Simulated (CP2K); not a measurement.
**GeNH4OF (SMILES [NH2][GeH]([OH])[F]), step by step**

Wanted: a geometry optimisation (PM3), then a structure relaxation, then a band of images between two shapes (PM3) of GeNH4OF. 

The calculation is run with CP2K 2026.2.

5 further runs of the same task are left out: 3 that didn't finish, 2 set aside as unsound or not needed.

**1. The system as given**

GeNH4OF: 8 atoms, total charge 0, spin state singlet. As SMILES, `[NH2][GeH]([OH])[F]`. Geometry: a GFN2-xTB relaxation, a rough one for these elements and not checked as a minimum. This is one conformer, not always the lowest. The run starts from this shape.

Bond lengths: N1–Ge2 1.784 Å, Ge2–O3 1.718 Å, Ge2–F4 1.775 Å, N1–H5 1.010 Å, N1–H6 1.009 Å, Ge2–H7 1.489 Å, O3–H8 0.956 Å. Angles: N1–Ge2–O3 106.9°, N1–Ge2–F4 112.8°, O3–Ge2–F4 103.9°, N1–Ge2–H7 114.2°, O3–Ge2–H7 115.7°, F4–Ge2–H7 103.0°, Ge2–N1–H5 116.4°, Ge2–N1–H6 118.6°, Ge2–O3–H8 116.6°, H5–N1–H6 109.8°.

**2. A geometry optimisation at PM3 (run 1)**

The input, job.inp:

```
&FORCE_EVAL
    METHOD Quickstep
    &DFT
        # Quickstep
        &QS
            METHOD PM3
            EPS_DEFAULT 1.0E-10
            &SE
                &COULOMB
                    CUTOFF [angstrom] 50
                    RC_RANGE [angstrom] 0
                &END COULOMB
                &EXCHANGE
                    CUTOFF [angstrom] 50
                    RC_RANGE [angstrom] 0
                &END EXCHANGE
            &END SE
        &END QS
        # no periodic images
        &POISSON
            PERIODIC NONE
            POISSON_SOLVER ANALYTIC
        &END POISSON
        # self-consistent field
        &SCF
            SCF_GUESS ATOMIC
            EPS_SCF 1.0E-06
            MAX_SCF 100
            ADDED_MOS 2
            &DIAGONALIZATION
                ALGORITHM STANDARD
            &END DIAGONALIZATION
            &MIXING
                METHOD DIRECT_P_MIXING
                ALPHA 0.4
            &END MIXING
        &END SCF
        &PRINT
            &MOMENTS
                PERIODIC F
                REFERENCE COM
                MAX_MOMENT 1
            &END MOMENTS
            &MULLIKEN OFF
            &END MULLIKEN
            &HIRSHFELD OFF
            &END HIRSHFELD
        &END PRINT
    &END DFT
    &SUBSYS
        # vacuum box
        &CELL
            ABC 19.3 19.9 18.7
            PERIODIC NONE
        &END CELL
        &COORD
            UNIT bohr
            N     -1.0948695     2.4580991     0.0882124
            Ge     0.8170798    -0.2852920    -0.3445349
            O      0.4953917    -2.0889599     2.3353991
            F     -0.3097072    -2.2797089    -2.7949994
            H     -2.6847906     2.2306705     1.1198706
            H     -1.4554671     3.5658565    -1.4203937
            H      3.4606366     0.2637302    -1.1381631
            H      0.7717264    -3.8643954     2.1545901
        &END COORD
        &TOPOLOGY
            &CENTER_COORDINATES
            &END CENTER_COORDINATES
        &END TOPOLOGY
    &END SUBSYS
&END FORCE_EVAL

&MOTION
    &GEO_OPT
        OPTIMIZER BFGS
        MAX_ITER 100
        MAX_FORCE 4.5E-04
        RMS_FORCE 3.0E-04
    &END GEO_OPT
    # extra output
    &PRINT
        &TRAJECTORY
            &EACH
                GEO_OPT 1
            &END EACH
        &END TRAJECTORY
        &FORCES ON
            &EACH
                GEO_OPT 1
            &END EACH
        &END FORCES
        &RESTART OFF
        &END RESTART
        &RESTART_HISTORY OFF
        &END RESTART_HISTORY
    &END PRINT
&END MOTION

&GLOBAL
    PROJECT_NAME job
    RUN_TYPE GEO_OPT
    PRINT_LEVEL LOW
&END GLOBAL
```

Command:

```sh
$ OMP_NUM_THREADS=1 cp2k.psmp job.inp > job.out
```

What it wrote:

```text
CP2K| version string:                                       CP2K version 2026.2
 CP2K| Input file name                                                   job.inp

 GLOBAL| Basis set file name                                           BASIS_SET
 GLOBAL| Potential file name                                           POTENTIAL
 GLOBAL| Coordinate file name                                      __STD_INPUT__
 GLOBAL| Method name                                                        CP2K
 GLOBAL| Project name                                                        job
 GLOBAL| Run type                                                        GEO_OPT
 GLOBAL| FFT library                                                       FFTW3
 GLOBAL| Diagonalization library                                       ScaLAPACK
 GLOBAL| Global print level                                                  LOW
 GLOBAL| Total number of message passing processes                             1
 GLOBAL| Number of threads for this process                                    1
 GLOBAL| CPU model name                                                  UNKNOWN

 GENERATE|  Preliminary Number of Bonds generated:                             0
 GENERATE|  Achieved consistency in connectivity generation.

                                   2008 - 2015

 SEMIEMPIRICAL|                             Coulomb Integral cutoff/taper values
 SEMIEMPIRICAL| Cutoff [a.u.]                                             94.486
 SEMIEMPIRICAL| Taper  [a.u.]                                             94.486
 SEMIEMPIRICAL| Range  [a.u.]                                              0.000

 SEMIEMPIRICAL|                            Exchange Integral cutoff/taper values
 SEMIEMPIRICAL| Cutoff [a.u.]                                             94.486
 SEMIEMPIRICAL| Taper  [a.u.]                                             94.486
 SEMIEMPIRICAL| Range  [a.u.]                                              0.000

 TOTAL NUMBERS AND MAXIMUM NUMBERS

  Total number of            - Atomic kinds:                                   5
                             - Atoms:                                          8
                             - Shell sets:                                    12
                             - Shells:                                        12
                             - Primitive Cartesian functions:                 72
                             - Cartesian basis functions:                     20
                             - Spherical basis functions:                     20

  Maximum angular momentum of the orbital basis functions:                     1

 SCF PARAMETERS         Density guess:                                    ATOMIC
                        --------------------------------------------------------
                        max_scf:                                             100
                        max_scf_history:                                       0
                        max_diis:                                              4
                        --------------------------------------------------------
                        eps_scf:                                        1.00E-06
                        eps_scf_history:                                0.00E+00
                        eps_diis:                                       1.00E-01
                        eps_eigval:                                     1.00E-05
                        --------------------------------------------------------
                        level_shift [a.u.]:                             0.000000
                        added MOs                                         2    0
                        --------------------------------------------------------
                        Mixing method:                           DIRECT_P_MIXING
                        --------------------------------------------------------
                        No outer SCF

 BFGS| Use rational function optimization for step estimation:                NO
 BFGS| Use model Hessian for initial guess:                                  YES
 BFGS| Restart Hessian:                                                       NO
 BFGS| Trust radius:                                                       0.472

 *******************************************************************************
 ***                     STARTING GEOMETRY OPTIMIZATION                      ***
 ***                                   BFGS                                  ***
 *******************************************************************************

 Extrapolation method: initial_guess

 Number of electrons:                                                         26
 Number of occupied orbitals:                                                 13
 Number of molecular orbitals:                                                15

 Number of orbital functions:                                                 20
 Number of independent orbital functions:                                     20

 SCF WAVEFUNCTION OPTIMIZATION

[... 79 lines left out ...]
  *** SCF run converged in    13 steps ***
[... 43 lines left out ...]
 OPT| Convergence limit for RMS gradient                            0.0003000000
[... 71 lines left out ...]
 OPT| RMS step size is converged                                              NO
[... 72 lines left out ...]
 OPT| Convergence limit for maximum step size                       0.0030000000
[... 59 lines left out ...]
 SE_DIPOLE| Moment [Debye]         -0.18660514      -0.32156980       0.81488443
[... 73 lines left out ...]
  Heat of formation [kcal/mol]:                              -134.65458133159501
[... 53 lines left out ...]
  Step     Update method      Time    Convergence         Total energy    Change
[... 53 lines left out ...]
 OPT| Maximum gradient is converged                                           NO
[... 71 lines left out ...]
 OPT| Convergence limit for RMS step size                           0.0015000000
[... 61 lines left out ...]
 OPT| Total energy [hartree]                                      -38.5075023522
[... 66 lines left out ...]
 SE_DIPOLE| Moment [a.u.]          -0.08559672      -0.10514288       0.31799443
[... 69 lines left out ...]
  Total energy [eV]:                                        -1047.84252772211585
[... 37 lines left out ...]
 OPT| RMS gradient is converged                                              YES
[... 69 lines left out ...]
 OPT| Convergence limit for maximum gradient                        0.0004500000
[... 67 lines left out ...]
 OPT| Maximum step size is converged                                          NO
[... 57 lines left out ...]
 SE_DIPOLE| Derivative [a.u.]       0.00000000       0.00000000       0.00000000
[... 72 lines left out ...]
 SE_DIPOLE| Dipole type                                             non-periodic
[... 64 lines left out ...]
  *** SCF run converged in    10 steps ***
[... 43 lines left out ...]
 OPT| Convergence limit for RMS gradient                            0.0003000000
[... 69 lines left out ...]
 OPT| RMS step size is converged                                              NO
[... 69 lines left out ...]
 OPT| Maximum step size is converged                                          NO
[... 59 lines left out ...]
 SE_DIPOLE| Derivative [a.u.]       0.00000000       0.00000000       0.00000000
[... 76 lines left out ...]
 SE_DIPOLE| Dipole type                                             non-periodic
[... 65 lines left out ...]
  *** SCF run converged in    11 steps ***
[... 43 lines left out ...]
 OPT| Convergence limit for RMS gradient                            0.0003000000
[... 70 lines left out ...]
 OPT| RMS step size is converged                                              NO
[... 73 lines left out ...]
 OPT| Convergence limit for maximum step size                       0.0030000000
[... 59 lines left out ...]
 SE_DIPOLE| Moment [Debye]         -1.07760038      -0.62468729       0.28977295
[... 73 lines left out ...]
  Heat of formation [kcal/mol]:                              -134.83186560659354
[... 53 lines left out ...]
  Step     Update method      Time    Convergence         Total energy    Change
[... 54 lines left out ...]
 OPT| Maximum gradient is converged                                          YES
[... 72 lines left out ...]
 OPT| Convergence limit for RMS step size                           0.0015000000
[... 63 lines left out ...]
 OPT| Total energy [hartree]                                      -38.5077657418
[... 67 lines left out ...]
 SE_DIPOLE| Moment [a.u.]          -0.46861074      -0.27302519       0.06696954
[... 70 lines left out ...]
  Total energy [eV]:                                        -1047.84969147902484
[... 37 lines left out ...]
 OPT| RMS gradient is converged                                              YES
[... 71 lines left out ...]
 OPT| Convergence limit for maximum gradient                        0.0004500000
[... 70 lines left out ...]
 OPT| Maximum step size is converged                                          NO
[... 58 lines left out ...]
 SE_DIPOLE| Derivative [a.u.]       0.00000000       0.00000000       0.00000000
[... 72 lines left out ...]
 SE_DIPOLE| Dipole type                                             non-periodic
[... 63 lines left out ...]
  *** SCF run converged in     9 steps ***
[... 6 lines left out ...]
  Total energy [eV]:                                        -1047.84977817336721

  Atomic reference energy [eV]:                              1042.00256187697846
  Heat of formation [kcal/mol]:                              -134.84002176967968

 SE_DIPOLE| Dipole type                                             non-periodic
 SE_DIPOLE| Moment [a.u.]          -0.48274452      -0.29734906       0.09335397
 SE_DIPOLE| Moment [Debye]         -1.22701406      -0.75578586       0.23728211
 SE_DIPOLE| Derivative [a.u.]       0.00000000       0.00000000       0.00000000

 ENERGY| Total FORCE_EVAL ( QS ) energy [hartree]            -38.507772471149508

 OPT| **************************************************************************
 OPT| Step number                                                             60
 OPT| Optimization method                                                   BFGS
 OPT| Total energy [hartree]                                      -38.5077724711
 OPT| Effective energy change [hartree]                            -0.0000000424
 OPT| Predicted energy change [hartree]                            -0.0000000339
 OPT| Scaling factor                                                0.0000000000
 OPT| Step size                                                     0.0017702896
 OPT| Trust radius                                                  0.4724315332
 OPT| Decrease in energy                                                     YES
 OPT| Used time [s]                                                        0.024
 OPT|
 OPT| Maximum step size                                             0.0017702896
 OPT| Convergence limit for maximum step size                       0.0030000000
 OPT| Maximum step size is converged                                         YES
 OPT|
 OPT| RMS step size                                                 0.0009736011
 OPT| Convergence limit for RMS step size                           0.0015000000
 OPT| RMS step size is converged                                             YES
 OPT|
 OPT| Maximum gradient                                              0.0000305964
 OPT| Convergence limit for maximum gradient                        0.0004500000
 OPT| Maximum gradient is converged                                          YES
 OPT|
 OPT| RMS gradient                                                  0.0000144337
 OPT| Convergence limit for RMS gradient                            0.0003000000
 OPT| RMS gradient is converged                                              YES
 OPT| **************************************************************************
 OPT| Estimated peak process memory after this step [MiB]                    139

 *******************************************************************************
 ***                    GEOMETRY OPTIMIZATION COMPLETED                      ***
 *******************************************************************************

 write_final_structure: Optimization converged, writing XYZ file gladly:
  job-FINAL-1_60.xyz

 write_final_structure: Optimization converged, writing CIF file gladly:
  job-FINAL-1_60.cif

 write_final_structure: Done!

                    Reevaluating energy at the minimum

 Extrapolation method: ASPC

 Number of electrons:                                                         26
 Number of occupied orbitals:                                                 13
 Number of molecular orbitals:                                                15

 Number of orbital functions:                                                 20
 Number of independent orbital functions:                                     20

 SCF WAVEFUNCTION OPTIMIZATION

  Step     Update method      Time    Convergence         Total energy    Change
  ------------------------------------------------------------------------------
     1 P_Mix/Diag. 0.40E+00    0.0     0.00059802       -38.5077713327 -3.85E+01
     2 P_Mix/Diag. 0.40E+00    0.0     0.00049122       -38.5077715949 -2.62E-07
     3 DIIS/Diag.  0.70E-04    0.0     0.00087429       -38.5077718159 -2.21E-07
     4 DIIS/Diag.  0.15E-04    0.0     0.00004741       -38.5077724666 -6.51E-07
     5 DIIS/Diag.  0.24E-04    0.0     0.00003205       -38.5077724588  7.72E-09
     6 DIIS/Diag.  0.18E-04    0.0     0.00008803       -38.5077724645 -5.65E-09
     7 DIIS/Diag.  0.39E-06    0.0     0.00000120       -38.5077724711 -6.67E-09
     8 DIIS/Diag.  0.20E-06    0.0     0.00000071       -38.5077724711 -3.09E-12

  *** SCF run converged in     8 steps ***

  Core-core repulsion energy [eV]:                           1437.12711869275336
  Core Hamiltonian energy [eV]:                             -1755.24584120990085
  Two-electron integral energy [eV]:                        -1459.46211131245241
  Electronic energy [eV]:                                   -2484.97689686612694

  Total energy [eV]:                                        -1047.84977817337358

  Atomic reference energy [eV]:                              1042.00256187697846
  Heat of formation [kcal/mol]:                              -134.84002176982682

 SE_DIPOLE| Dipole type                                             non-periodic
 SE_DIPOLE| Moment [a.u.]          -0.48274451      -0.29734896       0.09335415
 SE_DIPOLE| Moment [Debye]         -1.22701403      -0.75578559       0.23728256
 SE_DIPOLE| Derivative [a.u.]       0.00000000       0.00000000       0.00000000

 ENERGY| Total FORCE_EVAL ( QS ) energy [hartree]            -38.507772471149245

 MEMORY| Estimated peak process memory [MiB]                                 139

 -------------------------------------------------------------------------------
 -                                                                             -
 -                                T I M I N G                                  -
 -                                                                             -
 -------------------------------------------------------------------------------
 SUBROUTINE                       CALLS  ASD         SELF TIME        TOTAL TIME
                                MAXIMUM       AVERAGE  MAXIMUM  AVERAGE  MAXIMUM
 CP2K                                 1  1.0    0.004    0.004    1.727    1.727
 cp_geo_opt                           1  2.0    0.000    0.000    1.716    1.716
 geoopt_bfgs                          1  3.0    0.014    0.014    1.715    1.715
 cp_eval_at                          62  4.0    0.010    0.010    1.662    1.662
 qs_forces                           61  5.0    0.006    0.006    1.630    1.630
 qs_energies                         62  6.0    0.003    0.003    1.530    1.530
 scf_env_do_scf                      62  7.0    0.002    0.002    1.356    1.356
 scf_env_do_scf_inner_loop          712  8.0    0.053    0.053    1.353    1.353
 qs_scf_new_mos                     712  9.0    0.009    0.009    0.910    0.910
 calculate_dm_sparse                773 10.0    0.005    0.005    0.627    0.627
 cp_dbcsr_plus_fm_fm_t              773 11.0    0.011    0.011    0.619    0.619
 dbcsr_multiply_generic             773 12.0    0.030    0.030    0.462    0.462
 rebuild_ks_matrix                  773  9.8    0.002    0.002    0.329    0.329
 build_se_fock_matrix               773 10.8    0.011    0.011    0.327    0.327
 qs_ks_update_qs_env                712  9.0    0.005    0.005    0.301    0.301
 -------------------------------------------------------------------------------

 -------------------------------------------------------------------------------
```

Run time: 2.1 s. Hardware: 1 thread of Arm Neoverse N1, shared host; peak memory 0.14 GiB.

Steps, from the record of the run:

```tsv
step	energy from the first frame kept (eV)	largest force (eV/Å)
1	0.0000	1.5007
4	-0.0522	0.1447
7	-0.0540	0.0271
10	-0.0542	0.0108
13	-0.0543	0.0283
16	-0.0547	0.0341
19	-0.0554	0.0316
22	-0.0558	0.0195
25	-0.0560	0.0364
28	-0.0462	1.0356
31	-0.0572	0.1933
34	-0.0571	0.4672
37	-0.0359	1.4459
40	-0.0593	0.2481
43	-0.0600	0.2253
46	-0.0606	0.1354
49	-0.0610	0.0252
52	-0.0612	0.0268
55	-0.0614	0.0182
58	-0.0614	0.0061
61	-0.0614	0.0018
```

After the run. Bond lengths: N1–Ge2 1.877 Å, Ge2–O3 1.799 Å, Ge2–F4 1.735 Å, N1–H5 0.996 Å, N1–H6 0.995 Å, Ge2–H7 1.513 Å, O3–H8 0.943 Å. Angles: N1–Ge2–O3 105.3°, N1–Ge2–F4 108.6°, O3–Ge2–F4 104.2°, N1–Ge2–H7 110.8°, O3–Ge2–H7 117.6°, F4–Ge2–H7 110.0°, Ge2–N1–H5 112.3°, Ge2–N1–H6 112.7°, Ge2–O3–H8 115.7°, H5–N1–H6 110.2°.

(Continued in part 2 of 3.)
